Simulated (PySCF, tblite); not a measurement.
# C₆H₅FO: changes of charge

Wanted: changes of charge for C₆H₅FO (`Oc1ccc(F)cc1`).

Computed with tblite 0.8.0 and PySCF 2.14.0 and routines of our own; the level stands in each step. Atoms count from 0.

## (1) The system as given

13 atoms, charge 0, multiplicity 1; geometry from: start built from the parent or by distance geometry.

## (2) Optimising the geometry with GFN2-xTB

What the job is given:

```
{"job": {"kind": "relax", "xc": "GFN2-xTB", "basis": "xTB"}, "charge": 0, "multiplicity": 1}
O     -2.156500    -0.776900    -1.020100
C     -0.984400    -0.306700    -0.464500
C      0.079700     0.173300    -1.203100
C      1.247000     0.649000    -0.690100
C      1.360100     0.564600     0.734800
F      2.468800     0.981400     1.362900
C      0.319200     0.073300     1.490200
C     -0.850300    -0.372500     0.949500
H     -2.213700    -1.473300    -1.737800
H     -0.063800     0.218300    -2.292200
H      2.054600     1.018400    -1.264100
H      0.428900     0.021700     2.590100
H     -1.698400    -0.769500     1.509000
```

Run with:

```bash
> OMP_NUM_THREADS=1 python redox_run.py task.json out
```

One launch serves the whole session: the jobs run in the order shown.

Log:

```text
step      E/eV     max force
  0    -657.55347    3.033
  1    -657.72079    1.562
  2    -657.78990    0.883
  3    -657.84385    0.617
  4    -657.87188    0.508
  5    -657.88824    0.448
  6    -657.90370    0.361
  7    -657.91523    0.301
  8    -657.92372    0.297
  9    -657.93249    0.290
 10    -657.94604    0.408
 11    -657.96183    0.464
 12    -657.97718    0.354
 13    -657.99248    0.274
 14    -658.00679    0.388
 15    -658.00238    1.189
 16    -658.02626    0.351
 17    -658.03246    0.203
 18    -658.03931    0.180
 19    -658.04126    0.143
 20    -658.04590    0.109
 21    -658.04738    0.105
 22    -658.04939    0.099
 23    -658.05125    0.116
 24    -658.05300    0.099
 25    -658.05416    0.105
 26    -658.05530    0.099
 27    -658.05663    0.108
 28    -658.05791    0.119
 29    -658.05871    0.095
 30    -658.05921    0.061
 31    -658.05965    0.058
 32    -658.06014    0.046
 33    -658.06048    0.048
 34    -658.06074    0.042
 35    -658.06100    0.042
 36    -658.06127    0.045
 37    -658.06149    0.036
 38    -658.06166    0.040
 39    -658.06180    0.033
 40    -658.06190    0.026
 41    -658.06196    0.017
 42    -658.06198    0.013
 43    -658.06200    0.013
 44    -658.06202    0.014
 45    -658.06205    0.010
```

Relaxation path: (not every step is listed)

```
step  energy from step 0 (eV)  largest force (eV/Å)
   0                   0.0000                3.0329
   1                  -0.1673                1.5617
   2                  -0.2364                0.8833
   3                  -0.2904                0.6171
   4                  -0.3184                0.5075
   5                  -0.3348                0.4484
   6                  -0.3502                0.3608
   7                  -0.3618                0.3007
   8                  -0.3703                0.2973
  11                  -0.4084                0.4635
  14                  -0.4533                0.3878
  17                  -0.4790                0.2029
  20                  -0.4924                0.1086
  23                  -0.4978                0.1155
  26                  -0.5018                0.0992
  29                  -0.5052                0.0954
  32                  -0.5067                0.0463
  35                  -0.5075                0.0425
  38                  -0.5082                0.0405
  40                  -0.5084                0.0256
  41                  -0.5085                0.0165
  42                  -0.5085                0.0131
  43                  -0.5085                0.0129
  44                  -0.5086                0.0139
  45                  -0.5086                0.0100
```

Close pairs (by a distance rule), those that changed most:

```
  bond  before (Å)  after (Å)  change (Å)
 C3–C4       1.432      1.381      -0.050
 O0–H8       1.002      0.965      -0.037
 C1–C7       1.422      1.393      -0.029
C6–H11       1.107      1.078      -0.029
 C2–C3       1.361      1.383      +0.022
 O0–C1       1.380      1.358      -0.021
C3–H10       1.057      1.078      +0.021
 C2–H9       1.099      1.082      -0.018
```

The final coordinates are the input of the step that follows.

## (3) Vibrational analysis with GFN2-xTB

What the job is given:

```
{"job": {"kind": "ir", "xc": "GFN2-xTB", "basis": "xTB"}, "charge": 0, "multiplicity": 1}
O     -2.120010    -0.946388    -0.947754
C     -0.975605    -0.434380    -0.425123
C      0.045213     0.066046    -1.225687
C      1.195828     0.576587    -0.652290
C      1.310842     0.579805     0.724362
F      2.434334     1.076292     1.288929
C      0.307224     0.087571     1.539894
C     -0.837753    -0.420656     0.960945
H     -2.095866    -0.898545    -1.911065
H     -0.059102     0.057282    -2.302145
H      1.996388     0.965958    -1.260635
H      0.428997     0.105762     2.610849
H     -1.639266    -0.814362     1.564264
```

Log:

```text
mode    cm-1     km/mol
  1     145.5      2.10
  2     327.8      7.94
  3     362.4      1.84
  4     379.5     15.65
  5     412.1      6.21
  6     428.8      5.46
  7     429.9    147.05
  8     491.1      3.74
  9     614.3      1.29
 10     660.4      0.15
 11     736.5     59.09
 12     809.4     67.99
 13     861.1      1.32
 14     873.6      0.32
 15     896.0      0.36
 16     913.7      0.16
 17    1012.1     17.31
 18    1107.4     12.99
 19    1147.2    156.61
 20    1161.6     25.45
 21    1196.6    184.21
 22    1262.6     34.43
 23    1295.5     21.90
 24    1340.2     21.53
 25    1433.0     35.37
 26    1486.2    269.62
 27    1594.1      7.33
 28    1613.1      9.70
 29    3068.4     29.32
 30    3111.7      6.62
 31    3113.1     14.45
 32    3122.0     10.38
 33    3519.4     23.66
ZPE 244.793  H(298)-E 264.321  G(298)-E 164.920 kJ/mol  S 333.39 J/(mol K)
```

The strongest bands and the atoms that carry them (share of the mass-weighted mode):

```
cm⁻¹  km/mol                                  atoms
 430   147.1                                H8 79 %
 736    59.1     F5 25 %, O0 22 %, C2 12 %, C7 11 %
 809    68.0  H9 24 %, H10 16 %, H12 13 %, H11 11 %
1147   156.6                      H8 58 %, H12 18 %
1197   184.2             C4 26 %, H9 22 %, H12 20 %
1263    34.4   H9 23 %, H11 20 %, H10 16 %, C4 12 %
1433    35.4     C1 16 %, C4 15 %, C7 13 %, C2 13 %
1486   269.6     C1 20 %, C4 16 %, C6 12 %, C3 11 %
```

## (4) Relaxing the molecule at PBE0-D3(BJ)/def2-SVP

Settings changed since step 3:

```diff
@@ -1,2 +1,2 @@
-{"job": {"kind": "ir", "xc": "GFN2-xTB", "basis": "xTB"}, "charge": 0, "multiplicity": 1}
+{"job": {"xc": "PBE0", "basis": "def2-SVP", "d3": "d3bj", "grid": 1, "kind": "geom"}, "charge": 0, "multiplicity": 1}
 O     -2.120010    -0.946388    -0.947754
```

Log:

```text
step   0  E = -405.97264049  max force = 0.017078
step   1  E = -405.97379014  max force = 0.003009
step   2  E = -405.97382592  max force = 0.000480
step   3  E = -405.97377269  max force = 0.002508
step   4  E = -405.97379619  max force = 0.001402
step   5  E = -405.97380431  max force = 0.000534
step   6  E = -405.97381016  max force = 0.000246
step   7  E = -405.97380956  max force = 0.000177
optimisation converged
```

Wall time 61 s (1 thread of Arm Neoverse V1, shared host).

The steps of the relaxation: (the energy doesn't fall at every step)

```
step  energy from step 0 (eV)  largest force component (eV/Å)
   0                   0.0000                          0.8782
   1                  -0.0313                          0.1547
   2                  -0.0323                          0.0247
   3                  -0.0308                          0.1290
   4                  -0.0314                          0.0721
   5                  -0.0317                          0.0275
   6                  -0.0318                          0.0126
   7                  -0.0318                          0.0091
```

Close pairs (by a distance rule), those that changed most:

```
  bond  before (Å)  after (Å)  change (Å)
 C4–F5       1.352      1.335      -0.017
C7–H12       1.078      1.091      +0.014
C6–H11       1.078      1.092      +0.014
C3–H10       1.078      1.091      +0.013
 C2–H9       1.082      1.094      +0.013
 C2–C3       1.383      1.394      +0.010
 C6–C7       1.380      1.390      +0.010
 C1–C2       1.390      1.398      +0.008
```

The end geometry stands in the next job.

```
                         at the end point                value
  point group (found at 0.08 Å tolerance)                   Cs
rotational constants (GHz, main isotopes)  5.652, 1.458, 1.159
                        dipole moment (D)                 2.08
```

## (5) Harmonic vibrations (C6H5FO): PBE0-D3(BJ)/def2-SVP

What the job is given:

```
{"job": {"xc": "PBE0", "basis": "def2-SVP", "d3": "d3bj", "grid": 2, "kind": "hessian"}, "charge": 0, "multiplicity": 1}
O     -1.915968    -1.234965    -1.060500
C     -0.888386    -0.572242    -0.486038
C      0.136938     0.023010    -1.226956
C      1.174887     0.695318    -0.584338
C      1.181176     0.768536     0.801188
F      2.174546     1.410334     1.420583
C      0.169184     0.183545     1.554706
C     -0.864660    -0.486390     0.910571
H     -1.810568    -1.218935    -2.017189
H      0.126474    -0.038169    -2.319423
H      1.981526     1.164166    -1.150631
H      0.202030     0.259134     2.643189
H     -1.670815    -0.954356     1.478275
```

Log:

```text
coarse grid: 11792 points
cycle   1  E = -405.8227304735  dE =  1.412e+00  |g| = 6.822e-01  |ddm| = 4.465e+00
cycle   2  E = -405.7650436055  dE =  5.769e-02  |g| = 8.968e-01  |ddm| = 1.579e+00
cycle   3  E = -405.9076896884  dE = -1.426e-01  |g| = 1.143e-01  |ddm| = 9.399e-01
cycle   4  E = -405.9105638294  dE = -2.874e-03  |g| = 3.922e-02  |ddm| = 1.638e-01
cycle   5  E = -405.9109095992  dE = -3.458e-04  |g| = 1.484e-02  |ddm| = 5.399e-02
cycle   6  E = -405.9109657552  dE = -5.616e-05  |g| = 3.656e-03  |ddm| = 2.050e-02
cycle   7  E = -405.9109690423  dE = -3.287e-06  |g| = 1.300e-03  |ddm| = 5.029e-03
final grid: 116920 points
cycle   8  E = -405.9738122598  dE = -2.002e-05  |g| = 9.235e-03  |ddm| = 3.277e-02
cycle   9  E = -405.9737918330  dE =  2.043e-05  |g| = 1.383e-02  |ddm| = 2.222e-02
cycle  10  E = -405.9738311385  dE = -3.931e-05  |g| = 8.329e-04  |ddm| = 1.362e-02
cycle  11  E = -405.9738312968  dE = -1.584e-07  |g| = 1.432e-04  |ddm| = 1.015e-03
cycle  12  E = -405.9738313003  dE = -3.438e-09  |g| = 7.024e-05  |ddm| = 2.555e-04
cycle  13  E = -405.9738313013  dE = -1.036e-09  |g| = 2.206e-05  |ddm| = 1.018e-04
cycle  14  E = -405.9738313014  dE = -1.141e-10  |g| = 7.179e-06  |ddm| = 3.211e-05
cycle  15  E = -405.9738313014  dE = -1.421e-11  |g| = 1.276e-06  |ddm| = 8.136e-06
converged SCF energy = -405.9738313014

mode    cm-1
  1     159.8
  2     353.1
  3     357.0
  4     381.5
  5     434.9
  6     451.8
  7     465.6
  8     529.0
  9     654.2
 10     715.8
 11     772.7
 12     811.8
 13     857.3
 14     886.9
 15     940.5
 16     970.9
 17    1019.9
 18    1100.3
 19    1154.5
 20    1194.2
 21    1282.2
 22    1305.4
 23    1359.6
 24    1409.2
 25    1491.0
 26    1582.0
 27    1687.5
 28    1720.8
 29    3193.9
 30    3228.0
 31    3237.4
 32    3241.2
 33    3891.9
ZPE 256.251  H(298)-E 275.135  G(298)-E 176.813 kJ/mol  S 329.77 J/(mol K)
```

Wall time 6.6 min (1 thread of Arm Neoverse V1, shared host); peak memory 2 GiB.

Zero-point energy 256.25 kJ/mol (xTB gave 244.79).

## (6) Single point (C₆H₅FO): wB97X-D3(BJ)/ma-def2-TZVP

Geometry: PBE0-D3(BJ)/def2-SVP.

Settings changed since step 5:

```diff
@@ -1,2 +1,2 @@
-{"job": {"xc": "PBE0", "basis": "def2-SVP", "d3": "d3bj", "grid": 2, "kind": "hessian"}, "charge": 0, "multiplicity": 1}
+{"job": {"kind": "sp", "xc": "wB97X", "basis": "ma-def2-TZVP", "d3": "d3bj", "grid": 2}, "charge": 0, "multiplicity": 1}
 O     -1.915968    -1.234965    -1.060500
```

Log:

```text
coarse grid: 11792 points
cycle   1  E = -406.9091546765  dE =  1.860e+00  |g| = 7.124e-01  |ddm| = 3.767e+00
cycle   2  E = -406.9251579815  dE = -1.600e-02  |g| = 7.299e-01  |ddm| = 1.985e+00
cycle   3  E = -407.0049675618  dE = -7.981e-02  |g| = 6.956e-02  |ddm| = 9.333e-01
cycle   4  E = -407.0058768617  dE = -9.093e-04  |g| = 2.737e-02  |ddm| = 1.432e-01
cycle   5  E = -407.0060457882  dE = -1.689e-04  |g| = 8.564e-03  |ddm| = 4.697e-02
cycle   6  E = -407.0060627017  dE = -1.691e-05  |g| = 1.498e-03  |ddm| = 1.171e-02
cycle   7  E = -407.0060635107  dE = -8.090e-07  |g| = 6.863e-04  |ddm| = 5.004e-03
final grid: 116920 points
cycle   8  E = -406.9926520921  dE = -6.200e-05  |g| = 5.636e-03  |ddm| = 1.053e-01
cycle   9  E = -406.9926525393  dE = -4.473e-07  |g| = 5.461e-03  |ddm| = 1.131e-02
cycle  10  E = -406.9926567396  dE = -4.200e-06  |g| = 4.646e-04  |ddm| = 4.149e-03
cycle  11  E = -406.9926567802  dE = -4.057e-08  |g| = 1.813e-04  |ddm| = 8.563e-04
cycle  12  E = -406.9926567889  dE = -8.701e-09  |g| = 3.127e-05  |ddm| = 2.906e-04
converged SCF energy = -406.9926567889
```

It took 26 s on 1 thread of Arm Neoverse V1, shared host; peak memory 1.3 GiB.

## (7) Single point (C₆H₅FO+ (doublet)): wB97X-D3(BJ)/ma-def2-TZVP

Geometry: PBE0-D3(BJ)/def2-SVP, that of another charge or spin state.

Settings changed since step 6:

```diff
@@ -1,2 +1,2 @@
-{"job": {"kind": "sp", "xc": "wB97X", "basis": "ma-def2-TZVP", "d3": "d3bj", "grid": 2}, "charge": 0, "multiplicity": 1}
+{"job": {"kind": "sp", "xc": "wB97X", "basis": "ma-def2-TZVP", "d3": "d3bj", "grid": 2}, "charge": 1, "multiplicity": 2}
 O     -1.915968    -1.234965    -1.060500
```

Log:

```text
final grid: 116920 points
cycle   1  E = -406.6676682449  dE = -2.190e-02  |g| = 1.594e-01  |ddm| = 5.071e-01
cycle   2  E = -406.6732120486  dE = -5.544e-03  |g| = 1.179e-01  |ddm| = 3.242e-01
cycle   3  E = -406.6788868539  dE = -5.675e-03  |g| = 2.050e-02  |ddm| = 1.185e-01
cycle   4  E = -406.6790706185  dE = -1.838e-04  |g| = 6.214e-03  |ddm| = 1.579e-02
cycle   5  E = -406.6791475511  dE = -7.693e-05  |g| = 2.814e-03  |ddm| = 1.329e-02
cycle   6  E = -406.6791651239  dE = -1.757e-05  |g| = 1.573e-03  |ddm| = 5.013e-03
cycle   7  E = -406.6791729555  dE = -7.832e-06  |g| = 9.666e-04  |ddm| = 3.735e-03
cycle   8  E = -406.6791766427  dE = -3.687e-06  |g| = 6.410e-04  |ddm| = 2.653e-03
cycle   9  E = -406.6791784736  dE = -1.831e-06  |g| = 3.365e-04  |ddm| = 2.063e-03
cycle  10  E = -406.6791790675  dE = -5.940e-07  |g| = 1.352e-04  |ddm| = 1.450e-03
cycle  11  E = -406.6791791596  dE = -9.209e-08  |g| = 5.611e-05  |ddm| = 6.557e-04
cycle  12  E = -406.6791791686  dE = -8.950e-09  |g| = 4.741e-05  |ddm| = 1.085e-04
converged SCF energy = -406.6791791686
```

It took 57 s on 1 thread of Arm Neoverse V1, shared host; peak memory 1.7 GiB.

## (8) Geometry optimisation with GFN2-xTB

This step treats C₆H₅FO+ (doublet), labelled `O[C]1C=CC(=[F+])C=C1` (the label fixes atoms and charge, not where charge and spin sit).

What the job is given:

```
{"job": {"kind": "relax", "xc": "GFN2-xTB", "basis": "xTB"}, "charge": 1, "multiplicity": 2}
O     -1.899700    -1.241100    -1.065800
C     -0.899100    -0.563600    -0.509100
C      0.154400     0.015400    -1.223800
C      1.172400     0.709900    -0.604900
C      1.178000     0.764700     0.812500
F      2.163500     1.408600     1.411800
C      0.169600     0.189400     1.543700
C     -0.853200    -0.477400     0.915600
H     -1.801600    -1.225800    -2.018400
H      0.117100    -0.040800    -2.314100
H      1.974600     1.160200    -1.157500
H      0.193600     0.252400     2.643100
H     -1.682000    -0.952000     1.494900
```

Log:

```text
step      E/eV     max force
  0    -644.32634    2.031
  1    -644.43638    1.244
  2    -644.46215    0.354
  3    -644.47190    0.256
  4    -644.47754    0.236
  5    -644.47997    0.133
  6    -644.48122    0.088
  7    -644.48205    0.077
  8    -644.48269    0.064
  9    -644.48317    0.057
 10    -644.48367    0.054
 11    -644.48427    0.065
 12    -644.48477    0.065
 13    -644.48502    0.039
 14    -644.48511    0.021
 15    -644.48517    0.020
 16    -644.48522    0.016
 17    -644.48525    0.011
 18    -644.48526    0.008
```

Along the way:

```
step  energy from step 0 (eV)  largest force (eV/Å)
   0                   0.0000                2.0309
   1                  -0.1100                1.2438
   2                  -0.1358                0.3537
   3                  -0.1456                0.2561
   4                  -0.1512                0.2365
   5                  -0.1536                0.1333
   6                  -0.1549                0.0876
   7                  -0.1557                0.0768
   8                  -0.1564                0.0641
   9                  -0.1568                0.0573
  10                  -0.1573                0.0542
  11                  -0.1579                0.0653
  12                  -0.1584                0.0646
  13                  -0.1587                0.0395
  14                  -0.1588                0.0205
  15                  -0.1588                0.0203
  16                  -0.1589                0.0158
  17                  -0.1589                0.0107
  18                  -0.1589                0.0083
```

Distances of close pairs at the start and the end, largest changes first:

```
  bond  before (Å)  after (Å)  change (Å)
 C4–C6       1.372      1.410      +0.038
C7–H12       1.117      1.080      -0.037
 O0–C1       1.330      1.296      -0.034
 C1–C2       1.399      1.428      +0.029
C6–H11       1.101      1.080      -0.021
 O0–H8       0.958      0.975      +0.018
 C4–F5       1.321      1.306      -0.015
 C2–C3       1.379      1.366      -0.013
```

The final coordinates are the input of the step that follows.

## (9) Infrared spectrum with GFN2-xTB

What the job is given:

```
{"job": {"kind": "ir", "xc": "GFN2-xTB", "basis": "xTB"}, "charge": 1, "multiplicity": 2}
O     -1.868876    -1.211279    -1.038404
C     -0.880994    -0.569204    -0.497540
C      0.166914     0.040150    -1.251436
C      1.179008     0.698494    -0.612021
C      1.172097     0.765897     0.799103
F      2.143310     1.395438     1.403951
C      0.149314     0.175790     1.569786
C     -0.862789    -0.481743     0.932448
H     -1.865623    -1.264174    -2.012294
H      0.153148    -0.023673    -2.330894
H      1.984522     1.169328    -1.156820
H      0.187908     0.254977     2.646440
H     -1.670349    -0.950043     1.475663
```

Log:

```text
mode    cm-1     km/mol
  1     114.3      0.55
  2     275.0      2.49
  3     337.9      4.52
  4     342.6      9.90
  5     415.2      7.28
  6     422.6      5.86
  7     474.0      4.88
  8     592.3      1.40
  9     596.9    167.64
 10     692.1      0.15
 11     746.9      9.89
 12     786.5     21.86
 13     849.1    116.12
 14     864.0      4.60
 15     914.9      0.69
 16     920.1      0.30
 17     967.1     12.53
 18    1062.7    163.47
 19    1110.0     63.63
 20    1144.3      4.28
 21    1222.4      0.61
 22    1245.4    109.41
 23    1333.2     61.90
 24    1380.8     25.89
 25    1390.2     11.39
 26    1456.0    596.32
 27    1463.2      2.94
 28    1597.0      0.06
 29    3080.3      2.85
 30    3094.8     11.12
 31    3098.9     27.62
 32    3105.3     27.41
 33    3346.6    204.43
ZPE 241.901  H(298)-E 261.700  G(298)-E 159.824 kJ/mol  S 341.69 J/(mol K)
```

Which atoms move in the most intense modes:

```
cm⁻¹  km/mol                                 atoms
 597   167.6                               H8 78 %
 849   116.1  H12 18 %, H9 16 %, H11 15 %, C1 11 %
1063   163.5                               H8 53 %
1110    63.6  H12 32 %, H11 22 %, H9 16 %, H8 14 %
1245   109.4            H9 29 %, C4 21 %, H10 13 %
1333    61.9                      C1 39 %, C4 20 %
1456   596.3                      C1 49 %, O0 15 %
3347   204.4                               H8 94 %
```

## (10) Relaxing the molecule at PBE0-D3(BJ)/def2-SVP

This step treats C6H5FO+ (doublet), labelled `O[C]1C=CC(=[F+])C=C1` (the label fixes atoms and charge, not where charge and spin sit).

Settings changed since step 9:

```diff
@@ -1,2 +1,2 @@
-{"job": {"kind": "ir", "xc": "GFN2-xTB", "basis": "xTB"}, "charge": 1, "multiplicity": 2}
+{"job": {"xc": "PBE0", "basis": "def2-SVP", "d3": "d3bj", "grid": 1, "kind": "geom"}, "charge": 1, "multiplicity": 2}
 O     -1.868876    -1.211279    -1.038404
```

Log:

```text
step   0  E = -405.67226361  max force = 0.010425
step   1  E = -405.66986595  max force = 0.012606
step   2  E = -405.67243339  max force = 0.004529
step   3  E = -405.67319086  max force = 0.003144
step   4  E = -405.67326658  max force = 0.000847
step   5  E = -405.67326664  max force = 0.000203
optimisation converged
```

It took 84 s on 1 thread of Arm Neoverse V1, shared host.

Relaxation path: (the energy doesn't fall at every step)

```
step  energy from step 0 (eV)  largest force component (eV/Å)
   0                   0.0000                          0.5361
   1                   0.0652                          0.6482
   2                  -0.0046                          0.2329
   3                  -0.0252                          0.1617
   4                  -0.0273                          0.0436
   5                  -0.0273                          0.0104
```

Distances of close pairs at the start and the end, largest changes first:

```
  bond  before (Å)  after (Å)  change (Å)
 C4–F5       1.306      1.292      -0.014
 C2–H9       1.081      1.094      +0.012
C7–H12       1.080      1.092      +0.012
C6–H11       1.080      1.092      +0.012
C3–H10       1.080      1.093      +0.012
 C3–C4       1.413      1.420      +0.007
 C4–C6       1.410      1.416      +0.006
 O0–C1       1.296      1.300      +0.003
```

The next job starts from the end point, and lists it.

```
                         at the end point                value
  point group (found at 0.08 Å tolerance)                   Cs
rotational constants (GHz, main isotopes)  5.366, 1.515, 1.182
                                     ⟨S²⟩                0.762
```

[end of part 1 of 2]
